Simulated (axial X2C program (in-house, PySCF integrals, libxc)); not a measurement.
# PBe: bond curves with and without spin–orbit coupling

What are the state, bond length, wavenumber and bond energy of PBe, and what does spin–orbit coupling change?

Method: all-electron X2C, P dyall-v3z, Be dyall-cv3z; program: an in-house X2C program for linear molecules on PySCF integrals.

All values are calculated.

## 1. Input

Input file task.json:

```json
{"zs": [15, 4], "q": 0, "bas": ["dyall-v3z", "dyall-cv3z"], "levels": ["PBE0", "HF", "PBE"], "cc": true, "r0": 1.92, "thr": -2.0, "nmax": 90, "npts": 10, "nst": 2, "ntry": 6}
```

Keys: zs atomic numbers; q charge; bas basis sets; levels methods (HF also brings MP2); cc coupled cluster on or off; r0 starting distance in Å; thr threshold in hartree for freezing inner shells (an s shell follows its p shell); nmax most natural virtual spinors; npts points asked for on the curve; nst determinants followed; ntry starts of the search.

On the command line:

```console
$ python so2c.py task.json out
```

Spin-free means the one-electron spin-free X2C Hamiltonian; two-component (2c) means X2C with spin–orbit coupling and atomic mean-field two-electron Coulomb and Gaunt terms. Basis: P dyall-v3z contracted to [8s7p2d1f], Be dyall-cv3z contracted to [8s8p3d1f]; Gaussian nuclei, density fitting. Masses: P 30.974 u, Be 9.012 u.

Notation: σ, π±, δ± give the projection m of an orbital's angular momentum (0, ±1, ±2), α and β its spin, Λ and M_S the sums; ω is the projection of a spinor's total angular momentum and Ω the sum. Logs are in hartree.

The results follow Hamiltonian by Hamiltonian and level by level.

## 2. State search with PBE0

PBE0 moves the distance from 1.920 Å to 2.074 Å and compares determinants there.

Spin-free determinants:

```
ΔE (eV)             state                                  open shells
   0.00  M_S = 3/2, Λ = 0           beyond closed shells: σα, π+α, π-α
   0.11  M_S = 1/2, Λ = 0           beyond closed shells: σβ, π+α, π-α
   0.54  M_S = 1/2, Λ = 1          beyond closed shells: π+α, π+β, π-α
   1.02  M_S = 1/2, Λ = 0           beyond closed shells: σα, π+β, π-α
   1.02  M_S = 1/2, Λ = 2           beyond closed shells: σα, π+α, π+β
   1.84  M_S = 3/2, Λ = 1  beyond closed shells: 2 × σα, π+α, π+β, π-α
   2.70  M_S = 3/2, Λ = 1           beyond closed shells: 2 × π+α, π-α
```

Two-component determinants:

| ΔE (eV) | state | open shells |
| --- | --- | --- |
| 0.00 | Ω = 3/2 | excess of +ω over −ω: ω = 3/2 |
| 0.11 | Ω = 1/2 | excess of +ω over −ω: 2 × ω = -1/2, ω = 3/2 |
| 0.55 | Ω = 1/2 | excess of +ω over −ω: ω = 1/2 |
| 0.99 | Ω = 1/2 | excess of +ω over −ω: ω = 1/2 |
| 1.02 | Ω = 5/2 | excess of +ω over −ω: 2 × ω = 1/2, ω = 3/2 |
| 2.71 | Ω = 5/2 | excess of +ω over −ω: ω = -1/2, 2 × ω = 3/2 |
| 4.51 | Ω = 7/2 | excess of +ω over −ω: ω = 1/2, 2 × ω = 3/2 |

## 3. PBE0, spin-free

State followed: M_S = 3/2, Λ = 0 (beyond closed shells: σα, π+α, π-α). The scan is laid around 2.074 Å, a first estimate of the minimum, and this SCF restarts from the orbitals of the search.

The SCF at the reference distance of 2.074 Å:

```text
spin-free X2C-1e  PBE0
basis functions 100  fitting functions 541  grid points 4360
iter        total energy     max residual
   1       -356.668900968     4.63e-05
   2       -356.668901011     2.14e-05
   3       -356.668901019     8.33e-06
converged
one-electron -522.58188874  Coulomb 176.58019065  exact exchange -6.36176380  xc functional -19.61432662  nuclear repulsion 15.30888749
```

Along the bond, energies from the lowest point:

```csv
R (Å),E (eV),μ (D),HOMO (eV),LUMO (eV),iterations
1.804,0.4968,-0.20,-5.45,-3.93,26
1.887,0.2046,-0.02,-5.52,-3.77,16
1.950,0.0792,0.12,-5.57,-3.66,14
2.012,0.0156,0.26,-5.63,-3.56,12
2.074,0.0000,0.40,-5.67,-3.46,3
2.147,0.0279,0.55,-5.73,-3.35,13
2.219,0.0923,0.70,-5.78,-3.25,11
2.312,0.2113,0.86,-5.84,-3.14,12
2.427,0.3881,1.03,-5.91,-3.01,12
2.592,0.6626,1.15,-5.99,-2.87,13
```

Dipoles are positive if Be is the positive end.

Outer orbitals at the reference distance:

```tsv
symmetry	occupied	ε (eV)	atomic character
σα	yes	-16.93	72% P s, 14% Be p, 10% Be s
σβ	yes	-14.55	69% P s, 14% Be p, 11% Be s
σα	yes	-8.67	63% P p, 27% Be s, 6% P s
σβ	yes	-7.65	68% P p, 18% Be s, 7% P s
π-α	yes	-7.61	83% P p, 12% Be p, 4% Be d
π+α	yes	-7.61	83% P p, 12% Be p, 4% Be d
σα	yes	-5.67	44% Be p, 40% Be s, 12% P p
π-β	no	-3.46	73% P p, 22% Be p, 3% Be d
π+β	no	-3.46	73% P p, 22% Be p, 3% Be d
σβ	no	-1.83	56% Be s, 31% Be p, 7% P p
π-α	no	-1.19	81% Be p, 10% P p, 6% P d
```

PBE0 fields in the half plane through the axis: z from -2.4 to 4.2 Å across, distance from the axis 0.15 to 2.25 Å upwards; P lies at z = 0 and Be at z = 2.074 Å; the ELF is damped to zero where the density is low.

log10 density (e/bohr³). Ten even steps from '0' (-4.46 ) to '9' (1.15 ):
```
00011222222222222211110
01122233333322222222211
01223334443333333332221
12233444444444433333322
12334455555544444443332
12344556665555444444332
22345566766655555544432
23345668986665786554433
```

ELF. Ten even steps from '0' (0.00 ) to '9' (1.00 ):
```
00000122211000012332100
00012344432211125777520
00135666654432247899973
01357788776654358999997
02578898877776458999999
14689997568887215999999
15789960205995000899999
25899917671991895599999
```

Re = 2.066 Å, ωe = 619 cm⁻¹, ωexe = 4.82 cm⁻¹, Be = 0.5655 cm⁻¹, De = 1.63 eV, μ = 0.38 D.

## 4. HF, spin-free

The SCF at the reference distance of 2.074 Å:

```text
spin-free X2C-1e  HF
basis functions 100  fitting functions 541  grid points 4360
iter        total energy     max residual
   1       -356.139865787     1.20e-01
   2       -356.149407776     6.54e-03
   3       -356.150239776     6.07e-03
   4       -356.150380194     2.63e-03
   5       -356.150398597     3.64e-04
   6       -356.150401400     2.72e-04
   7       -356.150402241     1.70e-04
   8       -356.150402406     2.70e-05
   9       -356.150402430     1.31e-05
  10       -356.150402432     7.63e-06
  11       -356.150402433     1.47e-06
converged
one-electron -522.50138272  Coulomb 176.53605524  exact exchange -25.49396245  xc functional 0.00000000  nuclear repulsion 15.30888749
```

Re = 2.074 Å, ωe = 629 cm⁻¹, ωexe = 4.93 cm⁻¹, Be = 0.5611 cm⁻¹, De = 1.03 eV, μ = 0.85 D.

## 5. PBE, spin-free

Output at 2.074 Å:

```text
spin-free X2C-1e  PBE
basis functions 100  fitting functions 541  grid points 4360
iter        total energy     max residual
   1       -356.634950049     3.99e-02
   2       -356.636191350     2.98e-03
   3       -356.636306413     2.56e-03
   4       -356.636321904     1.33e-04
   5       -356.636322069     7.28e-05
   6       -356.636322132     1.40e-05
   7       -356.636322134     4.40e-06
converged
one-electron -522.52593701  Coulomb 176.50974202  exact exchange 0.00000000  xc functional -25.92901463  nuclear repulsion 15.30888749
```

Re = 2.078 Å, ωe = 600 cm⁻¹, ωexe = 4.85 cm⁻¹, Be = 0.559 cm⁻¹, De = 1.70 eV, μ = 0.23 D.

## 6. Correlated methods, spin-free

Correlated methods: 7 electrons correlated (frozen shells, counted by type: P 2 s, 1 p; Be 1 s), 147 virtual spinors in MP2, 78 natural virtuals in coupled cluster.

Output of the correlated part at 2.074 Å:

```text
correlated 7  virtual 147  natural virtual 78  E(MP2) -0.119775446  MP2 remainder -0.001556768
iter   CCSD correlation   residual
   1     -0.135847285   1.05e-01
   2     -0.142246073   4.22e-02
   3     -0.143017002   1.54e-02
   4     -0.143206107   6.52e-03
   5     -0.143210852   2.59e-03
   6     -0.143210227   7.76e-04
   7     -0.143214663   2.36e-04
   8     -0.143213406   9.67e-05
   9     -0.143213123   3.91e-05
  10     -0.143213263   1.35e-05
  11     -0.143213422   5.10e-06
  12     -0.143213482   1.77e-06
  13     -0.143213501   7.69e-07
(T) -0.006638978  T1 0.0287  D1 0.0485  max T2 0.064
```

T1 in the output is the amplitude norm over the root of the electron number; divide by √2 for the Lee–Taylor value.

MP2: Re = 2.068 Å, ωe = 628 cm⁻¹, Be = 0.5645 cm⁻¹, De = 1.22 eV.

CCSD: Re = 2.075 Å, ωe = 610 cm⁻¹, ωexe = 5.98 cm⁻¹, Be = 0.5608 cm⁻¹, De = 0.970 eV. T1 at Re = 0.020 (Lee–Taylor, the printed value over √2).

CCSD(T): Re = 2.078 Å, ωe = 605 cm⁻¹, ωexe = 5.93 cm⁻¹, Be = 0.559 cm⁻¹, De = 1.05 eV. T1 at Re = 0.020 (Lee–Taylor, the printed value over √2).

## 7. A higher determinant, spin-free

State: M_S = 1/2, Λ = 0 (beyond closed shells: σβ, π+α, π-α).

Output at the reference distance:

```text
spin-free X2C-1e  PBE0
basis functions 100  fitting functions 541  grid points 4360
iter        total energy     max residual
   1       -356.664773532     4.13e-05
   2       -356.664773555     1.17e-05
   3       -356.664773559     8.57e-06
converged
one-electron -522.59092809  Coulomb 176.59282080  exact exchange -6.36165536  xc functional -19.61389840  nuclear repulsion 15.30888749
```

| R (Å) | E above the lowest PBE0 point (eV) |
| --- | --- |
| 1.804 | 0.624 |
| 1.887 | 0.324 |
| 1.950 | 0.194 |
| 2.012 | 0.128 |
| 2.074 | 0.112 |
| 2.147 | 0.142 |
| 2.219 | 0.211 |
| 2.312 | 0.340 |
| 2.427 | 0.536 |

Re = 2.066 Å, ωe = 634 cm⁻¹, ωexe = 3.99 cm⁻¹, Be = 0.5656 cm⁻¹, μ = 0.42 D. ⟨S²⟩ = 1.76 against 0.75 for a pure state, so this determinant mixes spins. Te = 0.11 eV.

## 8. The spin-free curves together

Energy (eV) of the followed determinant, spin-free, from each level's lowest point:

| R (Å) | PBE0 | HF | MP2 | CCSD | CCSD(T) | PBE |
| --- | --- | --- | --- | --- | --- | --- |
| 1.804 | 0.497 | 0.547 | 0.519 | n/a | n/a | 0.522 |
| 1.887 | 0.205 | 0.232 | 0.215 | 0.224 | 0.229 | 0.223 |
| 1.950 | 0.079 | 0.094 | 0.084 | 0.091 | 0.095 | 0.092 |
| 2.012 | 0.016 | 0.022 | 0.017 | 0.021 | 0.023 | 0.022 |
| 2.074 | 0.000 | 0.000 | 0.000 | 0.000 | 0.000 | 0.000 |
| 2.147 | 0.028 | 0.024 | 0.028 | 0.022 | 0.020 | 0.019 |
| 2.219 | 0.092 | 0.087 | 0.093 | 0.080 | 0.075 | 0.075 |
| 2.312 | 0.211 | 0.206 | 0.216 | 0.189 | 0.181 | 0.183 |
| 2.427 | 0.388 | 0.381 | 0.399 | n/a | n/a | 0.346 |
| 2.592 | 0.663 | 0.631 | 0.690 | n/a | n/a | 0.607 |

## 9. PBE0, 2c

State followed: Ω = 3/2 (excess of +ω over −ω: ω = 3/2). The scan is laid around 2.074 Å, a first estimate of the minimum, and this SCF restarts from the orbitals of the search.

The SCF at the reference distance of 2.074 Å:

```text
two-component X2C + atomic mean field  PBE0
basis functions 100  fitting functions 541  grid points 4360
iter        total energy     max residual
   1       -356.621037309     5.05e-05
   2       -356.621037328     1.64e-05
   3       -356.621037333     1.30e-05
converged
one-electron -522.45490895  Coulomb 176.54404164  exact exchange -6.36053153  xc functional -19.61051699  nuclear repulsion 15.30888749  atomic mean-field constant -0.04800899
```

Along the bond, energies from the lowest point:

```csv
R (Å),E (eV),μ (D),HOMO (eV),LUMO (eV),iterations
1.804,0.4216,3.99,-5.73,-3.68,59
1.887,0.2044,0.02,-5.53,-3.79,23
1.950,0.0794,0.13,-5.57,-3.67,19
2.012,0.0157,0.26,-5.62,-3.57,16
2.074,0.0000,0.40,-5.67,-3.47,3
2.147,0.0278,0.55,-5.73,-3.36,14
2.219,0.0921,0.70,-5.78,-3.26,12
2.312,0.2109,0.86,-5.84,-3.15,12
2.427,0.3876,1.02,-5.91,-3.02,12
2.592,0.6620,1.15,-5.99,-2.88,13
```

Dipoles are positive if Be is the positive end.

Outer spinors at the reference distance:

| ω | occupied | ε (eV) | atomic character | λ mixture |
| --- | --- | --- | --- | --- |
| 1/2 | yes | -16.93 | 72% P s, 14% Be p, 10% Be s | 100% σ |
| -1/2 | yes | -14.55 | 69% P s, 14% Be p, 11% Be s | 100% σ |
| 1/2 | yes | -8.67 | 63% P p, 27% Be s, 6% P s | 100% σ |
| -1/2 | yes | -7.66 | 71% P p, 15% Be s, 7% Be p | 81% σ, 19% π |
| -1/2 | yes | -7.61 | 80% P p, 11% Be p, 4% Be s | 81% π, 19% σ |
| 3/2 | yes | -7.59 | 83% P p, 12% Be p, 4% Be d | 100% π |
| 1/2 | yes | -5.67 | 44% Be p, 40% Be s, 13% P p | 100% σ |
| 1/2 | no | -3.47 | 74% P p, 22% Be p, 3% Be d | 100% π |
| -3/2 | no | -3.45 | 73% P p, 22% Be p, 3% Be d | 100% π |
| -1/2 | no | -1.83 | 56% Be s, 31% Be p, 7% P p | 100% σ |
| -1/2 | no | -1.19 | 81% Be p, 10% P p, 6% P d | 100% π |

PBE0 fields in the half plane through the axis: z from -2.4 to 4.2 Å across, distance from the axis 0.15 to 2.25 Å upwards; P lies at z = 0 and Be at z = 2.074 Å; the ELF is damped to zero where the density is low.

log10 density (e/bohr³). Ten even steps from '0' (-4.46 ) to '9' (1.15 ):
```
00011222222222222211110
01122233333322222222211
01223334443333333332221
12233444444444433333322
12334455555544444443332
12344556665555444444332
22345566766655555544432
23345668986665786554433
```

ELF. Ten even steps from ' ' (0.00 ) to '@' (1.00 ):
```
          ..::::::....        ..::----::..    
      ..::--======--::::......::++######++::  
    ..--++********++====--::::==##%%@@@@@@##--
  ..--++####%%%%####****++==--++%%@@@@@@@@@@##
  ::++##%%%%@@%%%%########**==++%%@@@@@@@@@@@@
..==**%%@@@@@@##++**%%%%%%##::..++@@@@@@@@@@@@
..++##%%@@@@**  ::  ++@@@@++      %%@@@@@@@@@@
::++%%@@@@@@..##**##..@@@@..%%@@++++@@@@@@@@@@
```

No constants are quoted: the solution changes its character somewhere along the scan, so the fit is set aside.

## 10. HF, 2c

The SCF at the reference distance of 2.074 Å:

```text
two-component X2C + atomic mean field  HF
basis functions 100  fitting functions 541  grid points 4360
iter        total energy     max residual
   1       -356.092114925     1.20e-01
   2       -356.101663439     6.51e-03
   3       -356.102499172     6.10e-03
   4       -356.102640505     2.65e-03
   5       -356.102659189     3.62e-04
   6       -356.102662134     2.83e-04
   7       -356.102663080     1.82e-04
   8       -356.102663301     3.95e-05
   9       -356.102663358     3.06e-05
  10       -356.102663385     2.75e-05
  11       -356.102663406     1.45e-05
  12       -356.102663419     1.24e-05
  13       -356.102663424     7.16e-06
  14       -356.102663425     2.70e-06
converged
one-electron -522.37417494  Coulomb 176.49969619  exact exchange -25.48906318  xc functional 0.00000000  nuclear repulsion 15.30888749  atomic mean-field constant -0.04800899
```

Re = 2.075 Å, ωe = 629 cm⁻¹, ωexe = 4.93 cm⁻¹, Be = 0.561 cm⁻¹, De = 1.03 eV, μ = 0.85 D.

## 11. PBE, 2c

The SCF at the reference distance of 2.074 Å:

```text
two-component X2C + atomic mean field  PBE
basis functions 100  fitting functions 541  grid points 4360
iter        total energy     max residual
   1       -356.587042815     3.99e-02
   2       -356.588285929     2.98e-03
   3       -356.588401273     2.57e-03
   4       -356.588417856     2.39e-04
   5       -356.588418984     2.30e-04
   6       -356.588421515     1.99e-04
   7       -356.588427124     2.67e-04
   8       -356.588429713     1.73e-04
   9       -356.588430269     3.52e-05
  10       -356.588430302     5.72e-06
  11       -356.588430303     1.45e-06
converged
one-electron -522.40248245  Coulomb 176.47665154  exact exchange 0.00000000  xc functional -25.92347789  nuclear repulsion 15.30888749  atomic mean-field constant -0.04800899
```

No constants are quoted: the points don't follow one smooth fit.

## 12. MP2 and beyond, 2c

Correlated methods: 7 electrons correlated (frozen shells, counted by type: P 2 s, 1 p; Be 1 s), 147 virtual spinors in MP2, 78 natural virtuals in coupled cluster.

Output of the correlated part at 2.074 Å:

```text
correlated 7  virtual 147  natural virtual 78  E(MP2) -0.119778758  MP2 remainder -0.001556152
iter   CCSD correlation   residual
   1     -0.135851474   1.05e-01
   2     -0.142250914   4.22e-02
   3     -0.143022199   1.54e-02
   4     -0.143211558   6.53e-03
   5     -0.143216425   2.60e-03
   6     -0.143215872   8.11e-04
   7     -0.143220488   3.06e-04
   8     -0.143218992   1.91e-04
   9     -0.143218315   1.42e-04
  10     -0.143218166   1.05e-04
  11     -0.143219028   6.38e-05
  12     -0.143219390   2.85e-05
  13     -0.143219493   1.30e-05
  14     -0.143219458   6.41e-06
  15     -0.143219461   3.52e-06
(T) -0.006640398  T1 0.0287  D1 0.0485  max T2 0.064
```

MP2: Re = 2.068 Å, ωe = 628 cm⁻¹, Be = 0.5644 cm⁻¹, De = 1.22 eV.

CCSD: Re = 2.075 Å, ωe = 610 cm⁻¹, ωexe = 5.97 cm⁻¹, Be = 0.5607 cm⁻¹, De = 0.970 eV. T1 at Re = 0.020 (Lee–Taylor, the printed value over √2).

CCSD(T): Re = 2.079 Å, ωe = 605 cm⁻¹, ωexe = 5.92 cm⁻¹, Be = 0.5589 cm⁻¹, De = 1.05 eV. T1 at Re = 0.020 (Lee–Taylor, the printed value over √2).

## 13. A higher determinant, 2c

State: Ω = 1/2 (excess of +ω over −ω: 2 × ω = -1/2, ω = 3/2).

Output at the reference distance:

```text
two-component X2C + atomic mean field  PBE0
basis functions 100  fitting functions 541  grid points 4360
iter        total energy     max residual
   1       -356.616902470     2.84e-05
   2       -356.616902471     5.43e-06
converged
one-electron -522.46382419  Coulomb 176.55659735  exact exchange -6.36043821  xc functional -19.61011592  nuclear repulsion 15.30888749  atomic mean-field constant -0.04800899
```

```
R (Å)  E above the lowest PBE0 point (eV)
1.804                               0.625
1.887                               0.325
1.950                               0.195
2.012                               0.129
2.074                               0.113
2.147                               0.142
2.219                               0.211
2.312                               0.339
2.427                               0.536
```

Re = 2.066 Å, ωe = 634 cm⁻¹, ωexe = 3.99 cm⁻¹, Be = 0.5655 cm⁻¹, μ = 0.42 D.

## 14. The 2c curves together

Energy (eV) of the followed determinant, 2c, from each level's lowest point:

| R (Å) | PBE0 (jumps) | HF | MP2 | CCSD | CCSD(T) | PBE |
| --- | --- | --- | --- | --- | --- | --- |
| 1.804 | 0.422 | 0.548 | 0.519 | n/a | n/a | 0.245 |
| 1.887 | 0.204 | 0.233 | 0.216 | 0.224 | 0.230 | 0.150 |
| 1.950 | 0.079 | 0.095 | 0.085 | 0.091 | 0.095 | 0.068 |
| 2.012 | 0.016 | 0.022 | 0.017 | 0.021 | 0.023 | 0.019 |
| 2.074 | 0.000 | 0.000 | 0.000 | 0.000 | 0.000 | 0.000 |
| 2.147 | 0.028 | 0.024 | 0.028 | 0.022 | 0.019 | 0.020 |
| 2.219 | 0.092 | 0.087 | 0.093 | 0.080 | 0.075 | 0.075 |
| 2.312 | 0.211 | 0.206 | 0.215 | 0.188 | 0.181 | 0.183 |
| 2.427 | 0.388 | 0.381 | 0.399 | n/a | n/a | 0.346 |
| 2.592 | 0.662 | 0.630 | 0.689 | n/a | n/a | 0.607 |

Time for the job: 44 s (1 thread of AMD EPYC 7B13 (Zen 3), shared host); peak memory 0.35 GiB.

## 15. What came out

Lowest determinant that the search found at its distance, spin-free: M_S = 3/2, Λ = 0 (beyond closed shells: σα, π+α, π-α).

Lowest determinant that the search found at its distance, 2c: Ω = 3/2 (excess of +ω over −ω: ω = 3/2).

| Hamiltonian | level | Re (Å) | ωe (cm⁻¹) | De (eV) | μ (D) |
| --- | --- | --- | --- | --- | --- |
| spin-free | PBE0 | 2.066 | 619 | 1.63 | 0.38 |
| spin-free | HF | 2.074 | 629 | 1.03 | 0.85 |
| spin-free | MP2 | 2.068 | 628 | 1.22 | n/a |
| spin-free | CCSD | 2.075 | 610 | 0.970 | n/a |
| spin-free | CCSD(T) | 2.078 | 605 | 1.05 | n/a |
| spin-free | PBE | 2.078 | 600 | 1.70 | 0.23 |
| 2c | HF | 2.075 | 629 | 1.03 | 0.85 |
| 2c | MP2 | 2.068 | 628 | 1.22 | n/a |
| 2c | CCSD | 2.075 | 610 | 0.970 | n/a |
| 2c | CCSD(T) | 2.079 | 605 | 1.05 | n/a |

Dipoles are positive if Be is the positive end. No constants: 2c PBE0 (the solution changes its character somewhere along the scan, so the fit is set aside); 2c PBE (the points don't follow one smooth fit).

Time per point (s) on 1 thread of AMD EPYC 7B13 (Zen 3), shared host (2c runs; CCSD comes with the CCSD(T) run); the times are rough: HF 0.11, MP2 0.13, CCSD(T) 1.3.

In words: At CCSD(T), going from spin-free to two-component changes Re by 0 mÅ, ωe by 0.0 %; the spin-free picture holds up (part of it comes from the scalar share of the two-electron terms). De moves by 0.00 eV; both De rest on single-determinant atoms, which can miss part of an open shell's spin–orbit lowering.

De refers to P + Be, each in the lowest determinant found, which need not be this curve's own limit. The state is a single determinant with fixed occupations, the lowest that a limited PBE0 search found. De is counted from the lowest determinant-based energies of the atoms at the same level, without counterpoise correction. CCSD and (T) use frozen natural virtuals with an MP2 correction for the truncation. With several unpaired electrons one determinant need not be a pure state. At some level an empty orbital lies below a filled one.
